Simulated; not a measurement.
# NbTe2: from a guess to a relaxed structure, part 2 of 4

Where does this trial cell of NbTe2 go when cell and atoms are let free?

DFT PBE, scalar-relativistic, plane waves, PAW.

**3. A loose first relaxation**

The input, input.yaml:

```yaml
crystal:
  lattice:
    - [5.12145532, 0.0, 0.0]
    - [-2.56072766, 4.43531041, 0.0]
    - [0.0, 0.0, 7.7241702]
  atoms:
    - { symbol: Nb, position: [0.0, 0.0, 0.19630463] }
    - { symbol: Nb, position: [0.0, 0.0, 0.80369537] }
    - { symbol: Te, position: [0.33333333, 0.66666667, 0.30261792] }
    - { symbol: Te, position: [0.66666667, 0.33333333, 0.30261792] }
    - { symbol: Te, position: [0.66666667, 0.33333333, 0.69738208] }
    - { symbol: Te, position: [0.33333333, 0.66666667, 0.69738208] }
basis:
  ecutwfc: 420
kpoints:
  mp_grid: { grid: [6, 6, 2] }
hamiltonian:
  xc: pbe
scf:
  occupations: { method: gaussian, width: 0.1 }
  lower_state_search: "off"
output:
  forces: true
  stress: true
  eigenvalues: true
relax:
  adjacent_minimum: "off"
  f_tol: 0.04
  max_steps: 70
  cell: { stress_tol: 0.4 }
```

The run is started by

```sh
> dft run input.yaml --threads 1 --pin off --max-ram 2560MiB --backend cpu --events-out ev --progress --plain --runs-dir out
```

Output:

```text
Warning: RAYON_NUM_THREADS=1 ignored (pool sized by the plan → 1); use --threads N
Engine: dft, x86_64-unknown-linux-gnu
Pseudopotentials: kind: paw
Pseudopotential: Nb, paw, valence charge 13, recommended cutoff 420 eV (normal), Nb.paw
Pseudopotential: Te, paw, valence charge 16, recommended cutoff 420 eV (normal), Te.paw
Functional definition: PBE
  parameter kappa = 0.804
  parameter beta = 0.06672455060314922
  exchange = pbe_x(kappa = kappa, mu = beta*pi^2/3)
  correlation = pbe_c(beta = beta)
Crystal: 6 atoms, lattice volume = 175.456 Å³
Basis set: ecut = 420 eV, 3475 PW (Γ), exchange–correlation on 72×72×108 points (8 copies of the dense FFT grid, shifted against one another)
Bands: 54, of which v1, the nominal top of the filled ones, is band 45 counted from 1 (44 counted from 0)
Symmetry: 24 space group operations
Space group: P6/mmm (ITA 191), of the structure as read, at distance tolerance 5.6e-5 Å
k-points: 14 of 72
Non-local potential: Nb, projectors of the file, l = 0: 3, l = 1: 2, l = 2: 2, l = 3: 1
Non-local potential: Te, projectors of the file, l = 0: 2, l = 1: 2, l = 2: 2, l = 3: 2
PAW form: soft (Blöchl's): semilocal exchange-correlation on the pseudo side does not see the compensation charge
PAW one-centre angular grid: Nb, 590 points (default); XC on 64 Gauss nodes
PAW one-centre angular grid: Te, 590 points (default); XC on 64 Gauss nodes
Initial density: superposition of atomic densities (neutral atoms: chi_scale 0, normalization atom), corrected by the library's trained network
Initial wavefunctions: pseudopotential atomic-orbital guess
Functional: x = pbe(κ = 0.804, μ = 0.2195149727645171), c = pbe(β = 0.06672455060314922)
SCF iter   1: F=—  HF=-37020.524916 eV  |F-HF|=—  |Δ(HF+E_count)|=         —  Δρ=3.93e-3  dr2=1.89e-2  ethr=1.77e-3  ⟨swp⟩=7.1  Hψ=3021  notcnv=0
preconditioner: auto → LDOS  [metal: Δε(μ)=0.028 eV  Ē_g=6.477 eV  σ=0.100 eV  W_gap=0.16  n_scr=36 (ndim 8)  ℏωp=16.3 eV  f_vac=0.020  D(μ)=8.85/eV (n_scr^D=96)  β→1.0]
SCF iter   2: F=—  HF=-37020.530063 eV  |F-HF|=—  |Δ(HF+E_count)|=   5.15e-3  Δρ=1.21e-3  dr2=3.73e-3  ethr=2.10e-5  ⟨swp⟩=2.0  Hψ=1423  notcnv=0  defer=1
SCF iter   3: F=—  HF=-37020.529910 eV  |F-HF|=—  |Δ(HF+E_count)|=   1.53e-4  Δρ=7.17e-4  dr2=1.39e-3  ethr=4.14e-6  ⟨swp⟩=2.0  Hψ=1329  notcnv=0  defer=1
SCF iter   4: F=—  HF=-37020.529688 eV  |F-HF|=—  |Δ(HF+E_count)|=   2.21e-4  Δρ=2.67e-4  dr2=1.30e-4  ethr=1.55e-6  ⟨swp⟩=2.0  Hψ=1261  notcnv=0  defer=1
SCF iter   5: F=—  HF=-37020.529705 eV  |F-HF|=—  |Δ(HF+E_count)|=   1.63e-5  Δρ=1.04e-4  dr2=4.07e-5  ethr=1.44e-7  ⟨swp⟩=2.0  Hψ=1328  notcnv=0  defer=1
SCF iter   6: F=—  HF=-37020.529727 eV  |F-HF|=—  |Δ(HF+E_count)|=   2.25e-5  Δρ=3.81e-5  dr2=3.74e-6  ethr=4.52e-8  ⟨swp⟩=2.0  Hψ=891  notcnv=0  defer=1
SCF iter   7: F=—  HF=-37020.529728 eV  |F-HF|=—  |Δ(HF+E_count)|=   1.23e-6  Δρ=1.15e-5  dr2=2.97e-7  ethr=4.16e-9  ⟨swp⟩=2.0  Hψ=986  notcnv=0  defer=1
SCF iter   8: F=-37020.529729 eV  HF=-37020.529729 eV  |F-HF|=5.94e-9  |Δ(HF+E_count)|=   1.84e-7  Δρ=3.03e-6  dr2=2.55e-8  ethr=1.11e-10  ⟨swp⟩=10.0  Hψ=3196  notcnv=0
SCF 1 converged in 8 iterations: F = -37020.529729 eV  dr2 = 2.55e-8
relax step   1: F+E_penalty+E_count = -37020.52972858 eV  Δ(F+E_penalty+E_count) = +0.000e0 eV  max|allowed force component| = 1.994e0 eV/Å  Δτ_max = 0.0000 Å  P = +0.170 GPa  Ω = 175.456 Å³  (8 SCF iters, dr2 threshold 1.00e-7 eV, accepted)
Crystal: 6 atoms, lattice volume = 175.198 Å³
Basis set: ecut = 420 eV, 3451 PW (Γ), exchange–correlation on 72×72×108 points (8 copies of the dense FFT grid, shifted against one another)
Initial density: handed on by an earlier stage of this run
Initial wavefunctions: those handed on with the density
iter 1 solved again at ethr=1.73e-4 eV; its pass at ethr=3.10e-3 eV (dr2=1.55e-1 eV) is discarded
SCF iter   1: F=—  HF=-37021.870704 eV  |F-HF|=—  |Δ(HF+E_count)|=         —  Δρ=8.00e-3  dr2=1.55e-1  ethr=1.73e-4  ⟨swp⟩=1.2  Hψ=3648  notcnv=0
preconditioner: auto → LDOS  [metal: Δε(μ)=0.093 eV  Ē_g=6.476 eV  σ=0.100 eV  W_gap=0.49  n_scr=34 (ndim 8)  ℏωp=16.4 eV  f_vac=0.023  D(μ)=4.76/eV (n_scr^D=34)  β→1.0]
SCF iter   2: F=—  HF=-37021.886004 eV  |F-HF|=—  |Δ(HF+E_count)|=   1.53e-2  Δρ=6.95e-3  dr2=1.94e-1  ethr=1.72e-4  ⟨swp⟩=3.0  Hψ=1588  notcnv=0
SCF iter   3: F=—  HF=-37021.835328 eV  |F-HF|=—  |Δ(HF+E_count)|=   5.07e-2  Δρ=1.46e-3  dr2=4.41e-3  ethr=1.72e-4  ⟨swp⟩=2.9  Hψ=1524  notcnv=0
SCF iter   4: F=—  HF=-37021.836079 eV  |F-HF|=—  |Δ(HF+E_count)|=   7.51e-4  Δρ=5.26e-4  dr2=4.72e-4  ethr=4.90e-6  ⟨swp⟩=2.2  Hψ=1268  notcnv=0  defer=1
SCF iter   5: F=—  HF=-37021.836295 eV  |F-HF|=—  |Δ(HF+E_count)|=   2.17e-4  Δρ=2.14e-4  dr2=4.57e-5  ethr=5.24e-7  ⟨swp⟩=2.0  Hψ=1038  notcnv=0  defer=1
SCF iter   6: F=—  HF=-37021.836350 eV  |F-HF|=—  |Δ(HF+E_count)|=   5.42e-5  Δρ=7.04e-5  dr2=4.97e-6  ethr=5.08e-8  ⟨swp⟩=2.0  Hψ=1073  notcnv=0  defer=1
SCF iter   7: F=-37021.836359 eV  HF=-37021.836358 eV  |F-HF|=3.13e-7  |Δ(HF+E_count)|=   8.80e-6  Δρ=1.45e-5  dr2=2.36e-7  ethr=6.67e-10  ⟨swp⟩=6.0  Hψ=3070  notcnv=0
SCF 2 converged in 7 iterations: F = -37021.836359 eV  dr2 = 2.36e-7
relax step   2: F+E_penalty+E_count = -37021.83635876 eV  Δ(F+E_penalty+E_count) = -1.307e0 eV  max|allowed force component| = 1.123e0 eV/Å  Δτ_max = 0.1974 Å  P = -1.772 GPa  Ω = 175.198 Å³  energy of the carried Pulay correction = +3.989e-5 eV  (7 SCF iters, dr2 threshold 6.00e-7 eV, accepted)
Crystal: 6 atoms, lattice volume = 171.499 Å³
Basis set: ecut = 420 eV, 3343 PW (Γ), exchange–correlation on 72×72×108 points (8 copies of the dense FFT grid, shifted against one another)
iter 1 solved again at ethr=1.38e-4 eV; its pass at ethr=3.10e-3 eV (dr2=1.24e-1 eV) is discarded
SCF iter   1: F=—  HF=-37022.166048 eV  |F-HF|=—  |Δ(HF+E_count)|=         —  Δρ=4.63e-3  dr2=1.24e-1  ethr=1.38e-4  ⟨swp⟩=1.0  Hψ=3740  notcnv=0
preconditioner: auto → LDOS  [metal: Δε(μ)=0.062 eV  Ē_g=6.581 eV  σ=0.100 eV  W_gap=0.31  n_scr=34 (ndim 8)  ℏωp=16.5 eV  f_vac=0.029  D(μ)=6.58/eV (n_scr^D=54)  β→1.0]
SCF iter   2: F=—  HF=-37022.153119 eV  |F-HF|=—  |Δ(HF+E_count)|=   1.29e-2  Δρ=2.18e-3  dr2=1.07e-2  ethr=1.38e-4  ⟨swp⟩=2.1  Hψ=996  notcnv=0
SCF iter   3: F=—  HF=-37022.152086 eV  |F-HF|=—  |Δ(HF+E_count)|=   1.03e-3  Δρ=1.25e-3  dr2=4.37e-3  ethr=1.19e-5  ⟨swp⟩=2.0  Hψ=1393  notcnv=0
SCF iter   4: F=—  HF=-37022.151214 eV  |F-HF|=—  |Δ(HF+E_count)|=   8.71e-4  Δρ=4.47e-4  dr2=6.53e-4  ethr=4.86e-6  ⟨swp⟩=3.0  Hψ=1458  notcnv=0
SCF iter   5: F=—  HF=-37022.151133 eV  |F-HF|=—  |Δ(HF+E_count)|=   8.10e-5  Δρ=1.27e-4  dr2=2.60e-5  ethr=7.26e-7  ⟨swp⟩=2.9  Hψ=1330  notcnv=0
SCF iter   6: F=—  HF=-37022.151154 eV  |F-HF|=—  |Δ(HF+E_count)|=   2.03e-5  Δρ=4.02e-5  dr2=2.31e-6  ethr=2.89e-8  ⟨swp⟩=2.0  Hψ=1098  notcnv=0
SCF iter   7: F=-37022.151155 eV  HF=-37022.151155 eV  |F-HF|=1.86e-7  |Δ(HF+E_count)|=   1.45e-6  Δρ=1.07e-5  dr2=9.19e-8  ethr=6.67e-10  ⟨swp⟩=7.7  Hψ=3148  notcnv=0
SCF 3 converged in 7 iterations: F = -37022.151155 eV  dr2 = 9.19e-8
relax step   3: F+E_penalty+E_count = -37022.15115520 eV  Δ(F+E_penalty+E_count) = -3.148e-1 eV  max|allowed force component| = 1.030e0 eV/Å  Δτ_max = 0.0681 Å  P = -0.956 GPa  Ω = 171.499 Å³  energy of the carried Pulay correction = +6.167e-4 eV  (7 SCF iters, dr2 threshold 6.00e-7 eV, accepted)
[... from here on, the SCF cycles and remarks between the steps are left out ...]
relax step   4: F+E_penalty+E_count = -37022.69137121 eV  Δ(F+E_penalty+E_count) = -5.402e-1 eV  max|allowed force component| = 3.843e-1 eV/Å  Δτ_max = 0.1452 Å  P = +1.259 GPa  Ω = 164.061 Å³  energy of the carried Pulay correction = +1.815e-3 eV  (9 SCF iters, dr2 threshold 6.00e-7 eV, accepted)
relax step   5: F+E_penalty+E_count = -37022.77993278 eV  Δ(F+E_penalty+E_count) = -8.856e-2 eV  max|allowed force component| = 3.069e-1 eV/Å  Δτ_max = 0.0871 Å  P = +1.901 GPa  Ω = 159.433 Å³  energy of the carried Pulay correction = +2.587e-3 eV  (6 SCF iters, dr2 threshold 6.00e-7 eV, accepted)
relax step   6: F+E_penalty+E_count = -37023.01028687 eV  Δ(F+E_penalty+E_count) = -2.304e-1 eV  max|allowed force component| = 7.755e-1 eV/Å  Δτ_max = 0.0882 Å  P = +2.264 GPa  Ω = 156.132 Å³  energy of the carried Pulay correction = +3.151e-3 eV  (8 SCF iters, dr2 threshold 6.00e-7 eV, accepted)
relax step   7: F+E_penalty+E_count = -37023.11646202 eV  Δ(F+E_penalty+E_count) = -1.062e-1 eV  max|allowed force component| = 1.654e-1 eV/Å  Δτ_max = 0.0664 Å  P = -0.627 GPa  Ω = 161.476 Å³  energy of the carried Pulay correction = +2.244e-3 eV  (7 SCF iters, dr2 threshold 6.00e-7 eV, accepted)
relax step   8: F+E_penalty+E_count = -37023.12639529 eV  Δ(F+E_penalty+E_count) = -9.933e-3 eV  max|allowed force component| = 1.715e-1 eV/Å  Δτ_max = 0.0636 Å  P = -0.215 GPa  Ω = 156.922 Å³  energy of the carried Pulay correction = +3.015e-3 eV  (6 SCF iters, dr2 threshold 6.00e-7 eV, accepted)
relax step   9: F+E_penalty+E_count = -37023.19435222 eV  Δ(F+E_penalty+E_count) = -6.796e-2 eV  max|allowed force component| = 7.840e-2 eV/Å  Δτ_max = 0.0189 Å  P = -0.087 GPa  Ω = 157.328 Å³  energy of the carried Pulay correction = +2.945e-3 eV  (6 SCF iters, dr2 threshold 6.00e-7 eV, accepted)
relax step  10: F+E_penalty+E_count = -37023.19893452 eV  Δ(F+E_penalty+E_count) = -4.582e-3 eV  max|allowed force component| = 5.993e-2 eV/Å  Δτ_max = 0.0210 Å  P = -0.069 GPa  Ω = 156.831 Å³  energy of the carried Pulay correction = +3.031e-3 eV  (6 SCF iters, dr2 threshold 4.14e-7 eV, accepted)
relax step  11: F+E_penalty+E_count = -37023.20153212 eV  Δ(F+E_penalty+E_count) = -2.598e-3 eV  max|allowed force component| = 1.817e-2 eV/Å  Δτ_max = 0.0254 Å  P = +0.119 GPa  Ω = 156.345 Å³  energy of the carried Pulay correction = +3.114e-3 eV  (6 SCF iters, dr2 threshold 2.24e-7 eV, accepted)
Basis set: ecut = 420 eV, 3063 PW (Γ), exchange–correlation on 72×72×90 points (8 copies of the dense FFT grid, shifted against one another)
Initial wavefunctions: pseudopotential atomic-orbital guess (no wavefunctions were taken with the density)
iter 1 solved again at ethr=6.53e-8 eV; its pass at ethr=3.10e-3 eV (dr2=5.88e-5 eV) is discarded
SCF iter   1: F=—  HF=-37023.199811 eV  |F-HF|=—  |Δ(HF+E_count)|=         —  Δρ=2.69e-4  dr2=4.49e-6  ethr=6.53e-8  ⟨swp⟩=4.2  Hψ=5087  notcnv=0
preconditioner: auto → Kerker (q_TF=auto, 2.488 Å⁻¹)  [metal: Δε(μ)=0.076 eV  Ē_g=6.938 eV  σ=0.100 eV  W_gap=0.36  n_scr=40 (ndim 8)  ℏωp=17.3 eV  f_vac=0.000  D(μ)=4.10/eV (n_scr^D=22)]
SCF iter   2: F=—  HF=-37023.200166 eV  |F-HF|=—  |Δ(HF+E_count)|=   3.55e-4  Δρ=1.38e-4  dr2=1.21e-6  ethr=4.99e-9  ⟨swp⟩=1.9  Hψ=1100  notcnv=0
SCF iter   3: F=—  HF=-37023.200289 eV  |F-HF|=—  |Δ(HF+E_count)|=   1.23e-4  Δρ=4.66e-6  dr2=1.24e-8  ethr=1.35e-9  ⟨swp⟩=2.0  Hψ=1070  notcnv=0
iter 4 did not close the SCF: its close was put off for the readings that it lacked (scf_convergence_deferred on its scf_iter line)
SCF iter   4: F=-37023.200289 eV  HF=-37023.200289 eV  |F-HF|=2.42e-9  |Δ(HF+E_count)|=   4.85e-8  Δρ=1.33e-6  dr2=3.41e-9  ethr=1.38e-11  ⟨swp⟩=2.7  Hψ=1390  notcnv=0
iter 5 did not close the SCF: its close was put off for the readings that it lacked (scf_convergence_deferred on its scf_iter line)
SCF iter   5: F=-37023.200289 eV  HF=-37023.200289 eV  |F-HF|=2.84e-10  |Δ(HF+E_count)|=   3.39e-9  Δρ=3.55e-7  dr2=6.90e-10  ethr=3.79e-12  ⟨swp⟩=1.9  Hψ=805  notcnv=0
SCF iter   6: F=-37023.200289 eV  HF=-37023.200289 eV  |F-HF|=5.82e-11  |Δ(HF+E_count)|=  1.46e-11  Δρ=1.21e-7  dr2=6.90e-11  ethr=1.00e-12  ⟨swp⟩=3.4  Hψ=2420  notcnv=0
SCF 12 converged in 6 iterations: F = -37023.200289 eV  dr2 = 6.90e-11
relax step  12: F+E_penalty+E_count = -37023.20028920 eV  Δ(F+E_penalty+E_count) = +1.243e-3 eV  max|allowed force component| = 1.854e-2 eV/Å  Δτ_max = 0.0000 Å  P = +0.110 GPa  Ω = 156.345 Å³  stress off target by 3.36e-1 GPa  SCF on the basis re-selected at this cell (its energy is not comparable with the rows above)  (6 SCF iters)
basis re-selected at this cell: Δ(F+E_penalty+E_count) = +1.243e-3 eV, ΔP = -0.009 GPa vs the last step (what re-selecting the basis moved, of the pressure what is left beyond the Pulay correction that the steps carried, after the strain that the cell walked since its last selection, with what the two solves' SCF thresholds leave and, on support functions, any second-order correction that the steps lacked; it is no measure of the basis error at this ecutwfc). The dense FFT grid was sized anew with the basis: this SCF ran on 36×36×45 points, the steps before it on 36×36×54, so part of this shift can come from that change (see relax.cell in the input reference). This SCF's stress stands 3.36e-1 GPa from its target on what of the cell is left free (relax.cell.stress_tol is 4.00e-1 GPa) and its largest allowed force component is 1.85e-2 eV/Å (relax.f_tol is 4.00e-2 eV/Å): within both
SCF converged after 6 iterations
Free energy (F): -37023.200289 eV
Harris-Foulkes:  -37023.200289 eV  (|F-HF|=5.82e-11)
Internal energy: -37023.179794 eV  (E = F + TS)
E sigma→0 (E₀):  -37023.190042 eV
Entropy (-TS):   -0.020495 eV (-3.416 meV/atom)
Fermi energy:    12.192439 eV
--- Per-component energies (eV) ---
  E_band       = -1122.991929
  E_kinetic    = 1510.677623
  E_local      = -6185.214809  (includes V_loc(G=0)·N_el)
  E_nonlocal   = -996.369491
  E_hartree    = 3562.210264
  E_xc         = -847.053942
  E_vxc        = -841.090001  (∫ρ·V_xc dr)
  E_paw        = -24797.261665  (= ΣΔE_a)
  E_vpaw       = -1735.414807  (= ΣTr[D̂ρ^β])
  E_aug_tail   = -0.000685  (compensation charges beyond the density's cutoff)
  E_ewald      = -9270.167089
  E_smearing   = -0.020495  (= −TS)
  E_closure    = 0.000000  (closes the sum)
  Σ components = -37023.200289   (vs F -37023.200289, Δ=0.00e0)
--- Forces (eV/Å), atoms counted from 1 ---
  atom   1  Nb     0.00000000    -0.00000000     0.01853822
  atom   2  Nb    -0.00000000     0.00000000    -0.01853822
  atom   3  Te     0.00000000     0.00000000    -0.00791177
  atom   4  Te    -0.00000000    -0.00000000    -0.00791177
  atom   5  Te    -0.00000000    -0.00000000     0.00791177
  atom   6  Te    -0.00000000     0.00000000     0.00791177
  max |Σ_I F_I| component: 2.31e-18 eV/Å
--- Stress (GPa, compression-positive) ---
       -0.002542      -0.000000      -0.000000
       -0.000000      -0.002542      -0.000000
       -0.000000      -0.000000       0.335681
  P = ⅓ Tr σ = 0.1102 GPa (1.102 kbar)
--- Band table (eV; the first three rows and the last of 14) ---
  k-point 0: bands = ["-42.4195", "-42.0969", "-24.8889", "-24.8543", "-24.8543", "-24.8535", "-24.8535", "-24.8522", "-24.8522", "-24.8505", "-24.8366", "-24.8366", "-24.8352", "-24.8352", "-24.8288", "-24.8215", "-24.8215", "-24.8207", "-24.8207", "-24.8191", "-24.8191", "-24.7889", "-19.1035", "-18.5763", "-18.5763", "-18.3267", "-18.3267", "-17.3057", "-1.4591", "0.2455", "2.0960", "3.9379", "6.2610", "6.7668", "6.7668", "8.1438", "8.1438", "9.3383", "10.4565", "10.4565", "11.1376", "11.1661", "11.1661", "11.9161", "11.9161", "13.2046", "14.0397", "14.0397", "14.1071", "15.2884", "15.2884", "15.8520", "15.8520", "15.8883"]
  k-point 1: bands = ["-42.4190", "-42.0975", "-24.8615", "-24.8564", "-24.8531", "-24.8531", "-24.8530", "-24.8530", "-24.8462", "-24.8462", "-24.8445", "-24.8445", "-24.8284", "-24.8284", "-24.8267", "-24.8267", "-24.8223", "-24.8207", "-24.8207", "-24.8207", "-24.8207", "-24.8172", "-19.0915", "-18.5751", "-18.5751", "-18.3279", "-18.3279", "-17.3215", "-0.8490", "-0.6896", "2.7546", "2.8784", "7.2016", "7.2016", "7.5271", "7.5271", "9.0229", "9.0489", "10.8828", "10.8828", "11.0409", "11.0409", "11.5328", "11.5328", "12.0797", "12.1897", "12.3473", "14.2386", "14.6126", "14.6126", "14.6705", "14.8545", "14.8545", "15.5557"]
  k-point 2: bands = ["-42.4195", "-42.0969", "-24.8884", "-24.8635", "-24.8584", "-24.8568", "-24.8550", "-24.8543", "-24.8531", "-24.8440", "-24.8369", "-24.8362", "-24.8358", "-24.8349", "-24.8337", "-24.8206", "-24.8195", "-24.8186", "-24.8167", "-24.8153", "-24.8116", "-24.7895", "-19.1034", "-18.5778", "-18.5768", "-18.3278", "-18.3271", "-17.3057", "-1.3012", "0.4032", "1.6932", "3.4909", "6.3644", "6.7663", "7.3062", "8.1585", "8.7548", "9.0358", "9.8558", "10.4611", "11.0880", "11.1127", "11.3337", "11.4002", "11.8651", "13.3799", "14.1561", "14.3101", "15.2282", "15.2809", "15.2952", "15.3513", "16.0692", "16.0737"]
  k-point 13: bands = ["-42.4189", "-42.0974", "-24.8735", "-24.8733", "-24.8609", "-24.8609", "-24.8581", "-24.8581", "-24.8480", "-24.8463", "-24.8372", "-24.8372", "-24.8357", "-24.8357", "-24.8264", "-24.8249", "-24.8179", "-24.8179", "-24.8154", "-24.8154", "-24.7988", "-24.7987", "-19.0912", "-18.5795", "-18.5795", "-18.3316", "-18.3316", "-17.3212", "0.5811", "0.5811", "0.6982", "0.6982", "6.3220", "6.5884", "9.6499", "9.6499", "9.9455", "9.9455", "10.1141", "10.1141", "10.4364", "10.4364", "12.0944", "12.4959", "12.4959", "13.3005", "13.4515", "13.4515", "13.9186", "13.9186", "14.2536", "14.4405", "14.6045", "15.0297"]
--- Relaxed structure (11 steps of the walk, 11 accepted, 1 SCFs on fresh bases) ---
  F+E_penalty+E_count = -37023.20028920 eV   max|allowed force component| = 1.854e-2 eV/Å   (the final SCF, on the basis selected at the relaxed cell)
  cell:  # Å, volume = 156.3451 Å³
    - [5.317452732110281, 0.0, 0.0]
    - [-2.6587263660551406, 4.605049149430473, 0.0]
    - [0.0, 0.0, 6.384788040509963]
  atoms:
    - { symbol: Nb, position: [5.373840608589474e-35, -1.0365653338317518e-35, 0.18693218240198284] }
    - { symbol: Nb, position: [-1.6961936029245403e-34, -2.600459722947364e-34, 0.8130678175980174] }
    - { symbol: Te, position: [0.33333333333333337, 0.6666666666666667, 0.24815438790725872] }
    - { symbol: Te, position: [0.6666666666666666, 0.33333333333333337, 0.24815438790725872] }
    - { symbol: Te, position: [0.6666666666666666, 0.33333333333333337, 0.7518456120927415] }
    - { symbol: Te, position: [0.33333333333333337, 0.6666666666666667, 0.7518456120927415] }
```

It took 31 s on 1 thread of AMD EPYC 9R45 (Zen 5), shared host; peak memory 0.55 GiB.

Step by step:

| step | E - E(step 1) (eV/cell) | largest force component (eV/Å) | pressure (GPa) | volume (Å³) |
| --- | --- | --- | --- | --- |
| 1 | 0.0000 | 1.9938 | 0.17 | 175.46 |
| 2 | -1.3066 | 1.1233 | -1.77 | 175.20 |
| 3 | -1.6214 | 1.0299 | -0.96 | 171.50 |
| 4 | -2.1616 | 0.3843 | 1.26 | 164.06 |
| 5 | -2.2502 | 0.3069 | 1.90 | 159.43 |
| 6 | -2.4806 | 0.7755 | 2.26 | 156.13 |
| 7 | -2.5867 | 0.1654 | -0.63 | 161.48 |
| 8 | -2.5967 | 0.1715 | -0.21 | 156.92 |
| 9 | -2.6646 | 0.0784 | -0.09 | 157.33 |
| 10 | -2.6692 | 0.0599 | -0.07 | 156.83 |
| 11 | -2.6718 | 0.0182 | 0.12 | 156.35 |
| 12 | -2.6706 | 0.0185 | 0.11 | 156.35 |

Step 1 is the start. Step 12 repeats the geometry before it on a plane-wave basis chosen anew for that cell, so its energy need not be comparable with the rows above.

|  | before | after | change |
| --- | --- | --- | --- |
| a (Å) | 5.121 | 5.317 | +3.8 % |
| b (Å) | 5.121 | 5.317 | +3.8 % |
| c (Å) | 7.724 | 6.385 | -17.3 % |
| volume (Å³/atom) | 29.24 | 26.06 | -10.9 % |
| shortest distance (Å) | 2.957 | 2.387 | -19.3 % |
| space group (0.01 Å) | P6/mmm | P6/mmm | same |

Forces and stress were held to the start's 24 operations: a distortion of lower symmetry was not tested.

(Part 2 of 4 ends here.)
